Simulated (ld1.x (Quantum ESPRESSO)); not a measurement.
# In: generating and testing an ultrasoft potential

Task: generate the file, and judge it by its errors in other configurations, its logarithmic derivatives, its ghosts and its cutoff.

The numbers are computed with ld1.x (Quantum ESPRESSO) 7.5 (PBE, scalar-relativistic, spin-unpolarised reference atom).

## 1. Settings

Typed settings, in words:

```json
{"element": "indium (In, Z = 49)", "type": "ultrasoft", "frozen core": "[Kr] 4d10", "valence charge": "3", "reference configuration": "5s2 5p1", "partial waves": "5s (bound): rcut 1.95, rcutus 2.45 bohr; 5s channel at 1.3 Ry: rcut 1.95, rcutus 2.45 bohr; 5p (bound): rcut 2.35, rcutus 3.20 bohr; 5p channel at 0.15 Ry: rcut 2.35, rcutus 3.20 bohr; 5d channel at 0.2 Ry: rcut 2.35, rcutus 2.60 bohr; 5d channel at 2.15 Ry: rcut 2.35, rcutus 2.60 bohr", "local potential": "all-electron potential smoothed inside 2.40 bohr (lloc = -1)", "core correction": "a·sin(br)/r model core, default radius (core density twice the valence density)", "augmentation charge": "built from norm-conserving waves at rcut, not smoothed further"}
```

An earlier all-electron run gives the scale for the radii.

All-electron outer shells of the reference configuration (PBE, scalar-relativistic, ld1.x):

| shell | level (eV) | outermost node (bohr) | outermost maximum (bohr) |
| --- | --- | --- | --- |
| 4p | -78.13 | 0.42 | 0.82 |
| 4d | -18.62 | 0.40 | 0.94 |
| 5s | -8.21 | 1.02 | 2.16 |
| 5p | -2.52 | 1.14 | 2.85 |

## 2. The generation run

In.in reads:

```
 &input
   title='In', zed=49., rel=1, dft='PBE', iswitch=3,
   config='[Kr] 4d10 5s2 5p1 5d-2',
   nld=3, rlderiv=3.50, eminld=-3.0, emaxld=5.0, deld=0.02
 /
 &inputp
   pseudotype=3, tm=.true., lloc=-1, rcloc=2.40,
   nlcc=.true.,
   file_pseudopw='In.UPF', file_wfcaegen='ae.wfc', file_wfcncgen='nc.wfc', file_beta='beta', file_chi='chi', file_wfcusgen='us.wfc'
 /
6
5S  1  0   2.00   0.00  1.95  2.45  0.0
5S  1  0   0.00   1.30  1.95  2.45  0.0
5P  2  1   1.00   0.00  2.35  3.20  0.0
5P  2  1   0.00   0.15  2.35  3.20  0.0
5D  3  2  -2.00   0.20  2.35  2.60  0.0
5D  3  2  -2.00   2.15  2.35  2.60  0.0
 &test
   configts(1)='5s2 5p1'
 /
```

Run with:

```console
$ ld1.x < In.in > In.out
```

Output in In.out (without the banner and most projector matrices):

```text
     Program LD1 v.7.5
     --------------------------- All-electron run ----------------------------

     In
     scalar relativistic calculation

     atomic number is 49.00
     dft =PBE   lsd =0 sic =0 latt =0  beta=0.20 tr2=1.0E-14
     Exchange-correlation= PBE
                           (   1   4   3   4   0   0   0)
     mesh =1241 r(mesh) = 100.30140 a.u. xmin = -7.00 dx = 0.01250
     1 Ry =  13.60569312 eV, c = 137.03599908

     n l     nl                  e(Ry)          e(Ha)          e(eV)
     1 0     1S 1( 2.00)     -2039.9100     -1019.9550    -27754.3892
     2 0     2S 1( 2.00)      -305.4337      -152.7169     -4155.6374
     2 1     2P 1( 6.00)      -274.1375      -137.0687     -3729.8300
     3 0     3S 1( 2.00)       -57.9587       -28.9793      -788.5681
     3 1     3P 1( 6.00)       -47.7106       -23.8553      -649.1352
     4 0     4S 1( 2.00)        -8.7948        -4.3974      -119.6592
     4 1     4P 1( 6.00)        -5.7424        -2.8712       -78.1300
     3 2     3D 1(10.00)       -31.8038       -15.9019      -432.7123
     4 2     4D 1(10.00)        -1.3688        -0.6844       -18.6233
     5 0     5S 1( 2.00)        -0.6035        -0.3017        -8.2110
     5 1     5P 1( 1.00)        -0.1851        -0.0926        -2.5185

     final scf error:  6.6E-15 reached in  26 iterations

     Etot =  -11763.278081 Ry,   -5881.639040 Ha, -160047.551690 eV

     Ekin =   12261.098761 Ry,    6130.549381 Ha,  166820.747093 eV
     Encl =  -28443.021702 Ry,  -14221.510851 Ha, -386987.024767 eV
     Eh   =    4737.642377 Ry,    2368.821188 Ha,   64458.908302 eV
     Exc  =    -318.997517 Ry,    -159.498758 Ha,   -4340.182318 eV

     normalization and overlap integrals

     s(1S/1S) =  1.000000  <r> =   0.0297  <r2> =    0.0012  r(max) =   0.0192
     s(2S/2S) =  1.000000  <r> =   0.1285  <r2> =    0.0195  r(max) =   0.1090
     s(2P/2P) =  1.000000  <r> =   0.1122  <r2> =    0.0154  r(max) =   0.0870
     s(3S/3S) =  1.000000  <r> =   0.3486  <r2> =    0.1390  r(max) =   0.3153
     s(3P/3P) =  1.000000  <r> =   0.3471  <r2> =    0.1399  r(max) =   0.3075
     s(4S/4S) =  1.000000  <r> =   0.8480  <r2> =    0.8143  r(max) =   0.7658
     s(4P/4P) =  1.000000  <r> =   0.9218  <r2> =    0.9725  r(max) =   0.8152
     s(3D/3D) =  1.000000  <r> =   0.3243  <r2> =    0.1250  r(max) =   0.2581
     s(4D/4D) =  1.000000  <r> =   1.1828  <r2> =    1.6828  r(max) =   0.9354
     s(5S/5S) =  1.000000  <r> =   2.6097  <r2> =    7.8334  r(max) =   2.1612
     s(5P/5P) =  1.000000  <r> =   3.7447  <r2> =   16.6771  r(max) =   2.8453

     ------------------------ End of All-electron run ------------------------

     --------------------- Generating US pseudopotential ---------------------

      Generating local potential from pseudized AE potential:
      Matching radius rcloc =   2.4000

      Local pseudo, rcloc= 2.419 Estimated cut-off energy=     4.21 Ry

      Computing core charge for nlcc:

       r > 1.96 : true rho core
       r < 1.96 : rho core = a sin(br)/r    a=   2.44  b=   1.38

      Integrated core pseudo-charge :   4.55

      Wfc   5S  rcut= 1.931  Using Troullier-Martins method
      Wfc-us  5S rcutus= 2.480  Estimated cut-off energy=     7.57 Ry

      Wfc   5S  rcut= 1.931  Using Troullier-Martins method
      Wfc-us  5S rcutus= 2.480  Estimated cut-off energy=    12.56 Ry

      Wfc   5P  rcut= 2.359  Using Troullier-Martins method
      Wfc-us  5P rcutus= 3.184  Estimated cut-off energy=     7.51 Ry

      Wfc   5P  rcut= 2.359  Using Troullier-Martins method
      Wfc-us  5P rcutus= 3.184  Estimated cut-off energy=     8.29 Ry

      Wfc   5D  rcut= 2.359  Using Troullier-Martins method
      Wfc-us  5D rcutus= 2.607  Estimated cut-off energy=    14.80 Ry

      Wfc   5D  rcut= 2.359  Using Troullier-Martins method
      Wfc-us  5D rcutus= 2.607  Estimated cut-off energy=    17.29 Ry

     ------------------- End of pseudopotential generation -------------------

     [... the all-electron block is printed once more ...]


     Computing logarithmic derivative in   3.49715
     Computing logarithmic derivative in   3.49715
     Computing the partial wave expansion
     R is outside the sphere for l=    0 j= 0.00
     R is outside the sphere for l=    0 j= 0.00
     R is outside the sphere for l=    1 j= 0.00
     R is outside the sphere for l=    1 j= 0.00
     R is outside the sphere for l=    2 j= 0.00
     R is outside the sphere for l=    2 j= 0.00

     ---------------------- Testing the pseudopotential ----------------------

     In
     scalar relativistic calculation

     atomic number is 49.00   valence charge is  3.00
     dft =PBE   lsd =0 sic =0 latt =0  beta=0.20 tr2=1.0E-14
     mesh =1241 r(mesh) = 100.30140 xmin = -7.00 dx = 0.01250

     n l     nl             e AE (Ry)        e PS (Ry)    De AE-PS (Ry)
     1 0     5S   1( 2.00)       -0.60349       -0.60350        0.00000
     2 1     5P   1( 1.00)       -0.18511       -0.18511        0.00000

     eps = 1.2E-16  iter =  3

     Etot =  -11763.278081 Ry,   -5881.639040 Ha, -160047.551690 eV
     Etotps =    -7.633163 Ry,      -3.816582 Ha,    -103.854477 eV

     Ekin =       1.343570 Ry,       0.671785 Ha,      18.280198 eV
     Encl =      -7.142478 Ry,      -3.571239 Ha,     -97.178361 eV
     Ehrt =       2.746915 Ry,       1.373457 Ha,      37.373679 eV
     Ecxc =      -5.343456 Ry,      -2.671728 Ha,     -72.701416 eV
     (Ecc =      -3.688732 Ry,      -1.844366 Ha,     -50.187751 eV)
     Epseu=       0.762285 Ry,       0.381143 Ha,      10.371422 eV

     ---------------------- End of pseudopotential test ----------------------
```

Run time: 2.2 s. Hardware: 1 thread, shared host. (Generation and the later configuration tests together.)

Partial waves on a coarse radial grid (AE all-electron, PS pseudo):

| r (bohr) | 5p AE | 5p PS |
| --- | --- | --- |
| 0.160 | 0.0536 | 0.0063 |
| 0.320 | 0.1010 | 0.0250 |
| 0.480 | -0.0897 | 0.0548 |
| 0.640 | -0.2078 | 0.0943 |
| 0.800 | -0.2048 | 0.1411 |
| 0.960 | -0.1250 | 0.1930 |
| 1.120 | -0.0141 | 0.2472 |
| 1.280 | 0.1001 | 0.3013 |
| 1.440 | 0.2044 | 0.3529 |
| 1.600 | 0.2937 | 0.4002 |
| 1.760 | 0.3670 | 0.4417 |
| 1.920 | 0.4252 | 0.4766 |
| 2.080 | 0.4701 | 0.5044 |
| 2.240 | 0.5033 | 0.5252 |
| 2.400 | 0.5265 | 0.5396 |
| 2.560 | 0.5413 | 0.5483 |
| 2.720 | 0.5491 | 0.5522 |
| 2.880 | 0.5510 | 0.5520 |
| 3.040 | 0.5481 | 0.5482 |
| 3.200 | 0.5413 | 0.5413 |
| 3.360 | 0.5313 | 0.5313 |
| 3.520 | 0.5189 | 0.5189 |
| 3.680 | 0.5045 | 0.5045 |
| 3.840 | 0.4887 | 0.4887 |
| 4.000 | 0.4719 | 0.4719 |
| 4.160 | 0.4544 | 0.4544 |

## 3. Transferability test

In.test.in reads:

```
 &input
   title='In', zed=49., rel=1, dft='PBE', iswitch=2,
   config='[Kr] 4d10 5s2 5p1 5d-2'
 /
 &test
   file_pseudo='In.UPF', nconf=8,
   configts(1)='5s2 5p1',
   configts(2)='5s2 5p0',
   configts(3)='5s1 5p0',
   configts(4)='5s2 5p0.5',
   configts(5)='5s1 5p2',
   configts(6)='5s0 5p3',
   configts(7)='5s2 5p1.3',
   configts(8)='5s1 5p1'
 /
```

Run with:

```console
$ ld1.x < In.test.in > In.test.out
```

In.test.out, the pseudopotential blocks:

```text
     ---------------------- Testing the pseudopotential ----------------------

     In
     scalar relativistic calculation

     atomic number is 49.00   valence charge is  3.00
     dft =PBE   lsd =0 sic =0 latt =0  beta=0.20 tr2=1.0E-14
     mesh =1241 r(mesh) = 100.30140 xmin = -7.00 dx = 0.01250

     n l     nl             e AE (Ry)        e PS (Ry)    De AE-PS (Ry)
     1 0     5S   1( 2.00)       -0.60349       -0.60350        0.00000
     2 1     5P   1( 1.00)       -0.18511       -0.18511        0.00000

     eps = 1.2E-16  iter =  3

     Etot =  -11763.278081 Ry,   -5881.639040 Ha, -160047.551690 eV
     Etotps =    -7.633163 Ry,      -3.816582 Ha,    -103.854477 eV

     Ekin =       1.343570 Ry,       0.671785 Ha,      18.280198 eV
     Encl =      -7.142478 Ry,      -3.571239 Ha,     -97.178361 eV
     Ehrt =       2.746915 Ry,       1.373457 Ha,      37.373679 eV
     Ecxc =      -5.343456 Ry,      -2.671728 Ha,     -72.701416 eV
     (Ecc =      -3.688732 Ry,      -1.844366 Ha,     -50.187751 eV)
     Epseu=       0.762285 Ry,       0.381143 Ha,      10.371422 eV

     ---------------------- End of pseudopotential test ----------------------

     ---------------------- Testing the pseudopotential ----------------------

     In
     [...]
     n l     nl             e AE (Ry)        e PS (Ry)    De AE-PS (Ry)
     1 0     5S   1( 2.00)       -1.09694       -1.10193        0.00498
     2 1     5P   1( 0.00)       -0.61969       -0.62273        0.00304

     eps = 7.8E-15  iter =  9

     Etot =  -11762.883901 Ry,   -5881.441951 Ha, -160042.188603 eV
     Etotps =    -7.237812 Ry,      -3.618906 Ha,     -98.475450 eV
     dEtot_ae =       0.394180 Ry
     dEtot_ps =       0.395351 Ry,   Delta E=      -0.001172 Ry

     [...]
     ---------------------- End of pseudopotential test ----------------------

     ---------------------- Testing the pseudopotential ----------------------

     In
     [...]
     n l     nl             e AE (Ry)        e PS (Ry)    De AE-PS (Ry)
     1 0     5S   1( 1.00)       -1.73982       -1.76509        0.02527  !
     2 1     5P   1( 0.00)       -1.19185       -1.20887        0.01702  !

     eps = 2.3E-16  iter =  7

     Etot =  -11761.470178 Ry,   -5880.735089 Ha, -160022.953921 eV
     Etotps =    -5.809554 Ry,      -2.904777 Ha,     -79.043005 eV
     dEtot_ae =       1.807903 Ry
     dEtot_ps =       1.823610 Ry,   Delta E=      -0.015707 Ry

     [...]
     ---------------------- End of pseudopotential test ----------------------

     ---------------------- Testing the pseudopotential ----------------------

     In
     [...]
     n l     nl             e AE (Ry)        e PS (Ry)    De AE-PS (Ry)
     1 0     5S   1( 2.00)       -0.83741       -0.83900        0.00158
     2 1     5P   1( 0.50)       -0.39025       -0.39109        0.00085

     eps = 6.2E-15  iter =  7

     Etot =  -11763.135469 Ry,   -5881.567734 Ha, -160045.611355 eV
     Etotps =    -7.490347 Ry,      -3.745173 Ha,    -101.911362 eV
     dEtot_ae =       0.142612 Ry
     dEtot_ps =       0.142816 Ry,   Delta E=      -0.000204 Ry

     [...]
     ---------------------- End of pseudopotential test ----------------------

     ---------------------- Testing the pseudopotential ----------------------

     In
     [...]
     n l     nl             e AE (Ry)        e PS (Ry)    De AE-PS (Ry)
     1 0     5S   1( 1.00)       -0.67620       -0.68044        0.00424
     2 1     5P   1( 2.00)       -0.23658       -0.23761        0.00103

     eps = 9.4E-15  iter =  7

     Etot =  -11762.848787 Ry,   -5881.424393 Ha, -160041.710847 eV
     Etotps =    -7.202195 Ry,      -3.601097 Ha,     -97.990850 eV
     dEtot_ae =       0.429294 Ry
     dEtot_ps =       0.430969 Ry,   Delta E=      -0.001675 Ry

     [...]
     ---------------------- End of pseudopotential test ----------------------

     ---------------------- Testing the pseudopotential ----------------------

     In
     [...]
     n l     nl             e AE (Ry)        e PS (Ry)    De AE-PS (Ry)
     1 0     5S   1( 0.00)       -0.73951       -0.74791        0.00840  !
     2 1     5P   1( 3.00)       -0.28182       -0.28400        0.00218

     eps = 8.3E-15  iter =  8

     Etot =  -11762.399986 Ry,   -5881.199993 Ha, -160035.604596 eV
     Etotps =    -6.748607 Ry,      -3.374304 Ha,     -91.819476 eV
     dEtot_ae =       0.878095 Ry
     dEtot_ps =       0.884556 Ry,   Delta E=      -0.006461 Ry

     [...]
     ---------------------- End of pseudopotential test ----------------------

     ---------------------- Testing the pseudopotential ----------------------

     In
     [...]
     n l     nl             e AE (Ry)        e PS (Ry)    De AE-PS (Ry)
     1 0     5S   1( 2.00)       -0.48053       -0.48023       -0.00030
     2 1     5P   1( 1.30)       -0.07809       -0.07799       -0.00009

     eps = 7.9E-15  iter =  7

     Etot =  -11763.317192 Ry,   -5881.658596 Ha, -160048.083822 eV
     Etotps =    -7.672255 Ry,      -3.836128 Ha,    -104.386352 eV
     dEtot_ae =      -0.039111 Ry
     dEtot_ps =      -0.039092 Ry,   Delta E=      -0.000019 Ry

     [...]
     ---------------------- End of pseudopotential test ----------------------

     ---------------------- Testing the pseudopotential ----------------------

     In
     [...]
     n l     nl             e AE (Ry)        e PS (Ry)    De AE-PS (Ry)
     1 0     5S   1( 1.00)       -1.16920       -1.18001        0.01081  !
     2 1     5P   1( 1.00)       -0.67724       -0.68300        0.00576  !

     eps = 2.6E-16  iter =  7

     Etot =  -11762.399329 Ry,   -5881.199664 Ha, -160035.595654 eV
     Etotps =    -6.749683 Ry,      -3.374842 Ha,     -91.834121 eV
     dEtot_ae =       0.878752 Ry
     dEtot_ps =       0.883480 Ry,   Delta E=      -0.004728 Ry

     [...]
     ---------------------- End of pseudopotential test ----------------------
```

The tests as a table, with energies relative to 5s2 5p1.

| valence configuration | charge | ΔE all-electron (eV) | error AE − PS (meV) |
| --- | --- | --- | --- |
| 5s2 5p0 | +1 | 5.363 | -16 |
| 5s1 5p0 | +2 | 24.598 | -214 |
| 5s2 5p0.5 | +0.5 | 1.940 | -2.8 |
| 5s1 5p2 | 0 | 5.841 | -23 |
| 5s0 5p3 | 0 | 11.947 | -88 |
| 5s2 5p1.3 | -0.3 | -0.532 | -0.3 |
| 5s1 5p1 | +1 | 11.956 | -64 |

## 4. Scattering by logarithmic derivatives

Taken from the files of the generation run. The phase is arctan(r·u′/u) with u = r·R, unwrapped, with energies in Ry. A pole is an energy at which the radial function vanishes at the test radius. The pseudo phase is shifted by a multiple of π to meet the all-electron one at the reference energy. Levels narrower than the energy grid can be missing from the poles. The last column is the largest difference on the grid between −1 and +1 Ry.

```tsv
channel	radius (bohr)	reference (Ry)	poles AE	poles PS	window around the reference with phases within 0.05 rad (Ry)	largest difference near zero (rad)
s	3.50	-0.60	-0.20, 3.94	-0.20, 3.92	below 5.0	0.000
p	3.50	-0.19	0.60, 4.91	0.60, 3.90	below 2.1	0.000
d	3.50	0.20	-1.35, 2.04	-0.45, 2.04	-0.4 to 3.6	3.119
```

Phases (rad) along the scan:

```
E (Ry)    d AE    d PS    p AE    p PS
 -3.00   1.406   1.407   1.394   1.394
 -2.52   1.391   1.393   1.375   1.375
 -2.04   1.369   1.375   1.347   1.347
 -1.56   1.321   1.349   1.303   1.303
 -1.08  -1.806   1.309   1.217   1.217
 -0.60  -1.880   1.227   0.947   0.947
 -0.12  -2.013  -2.009  -0.783  -0.783
  0.36  -2.458  -2.457  -1.475  -1.475
  0.84  -3.981  -3.969  -1.635  -1.635
  1.32  -4.511  -4.507  -1.746  -1.747
  1.80  -4.666  -4.665  -1.914  -1.924
  2.28  -4.752  -4.752  -2.496  -2.671
  2.76  -4.829  -4.828  -4.072  -4.259
  3.24  -4.938  -4.929  -4.467  -4.561
  3.72  -5.219  -5.151  -4.590  -4.678
  4.20  -6.734  -6.174  -4.653  -4.774
  4.68  -7.535  -7.378  -4.695  -4.963
```

## 5. Cutoff and ghost test in a Bessel basis

A separate test, outside the generator: the pseudo-atom's Hamiltonian at the reference potential is diagonalised in spherical Bessel functions j_l(qr) that vanish at 20 bohr, with q² up to the cutoff.

All-electron valence levels (Ry): 5s -0.6035, 5p -0.1851. The lowest levels of each channel (Ry) by cutoff; the last column sums, over occupied levels, occupation times the distance from the level at 400 Ry. A positive value at high cutoff is not a bound level.

```csv
cutoff (Ry),s #1,p #1,d #1,f #1,Σ f·Δε (mRy)
6,-0.6034,-0.1849,0.0428,0.0989,0.5
8,-0.6034,-0.1851,0.0428,0.0989,0.2
10,-0.6034,-0.1851,0.0428,0.0989,0.2
400,-0.6035,-0.1851,-0.3007,0.0989,0.0
```

The sum stays within 10 mRy from 6 Ry or less and within 1 mRy from 6 Ry or less. The sum leaves out empty levels, which can need more. Ghost test: ghost state, bound below the all-electron valence or empty levels of the same l: d at -4.1 eV.

## 6. What came out

| quantity | value |
| --- | --- |
| cutoffs for 10 and 1 mRy, occupied levels | 6 Ry or less and 6 Ry or less |
| bound ghosts | d at -4.09 eV |
| largest test error (AE − PS) | -214 meV, for 5s1 5p0 |
| largest phase difference near zero energy, channels read | 3.119 rad |
| lowest eigenvalue of the overlap (Bessel basis) | 0.379 (s) |

**Reading.** A bound ghost (d) makes it unfit for use: electrons can fall into a state that the atom doesn't have. By total energies transferability is poor: the largest error is 214 meV on 24.6 eV, for 5s1 5p0. The potential is soft on the atom at that tolerance: the looser tolerance needs 6 Ry or less. Near zero energy the largest phase difference among the channels read is 3.12 rad, in the d channel. A step near π is an extra or missing state, not a misfit of shape. The pseudo curves have a pole with no partner nearby in the atom's: d at -0.45 Ry.
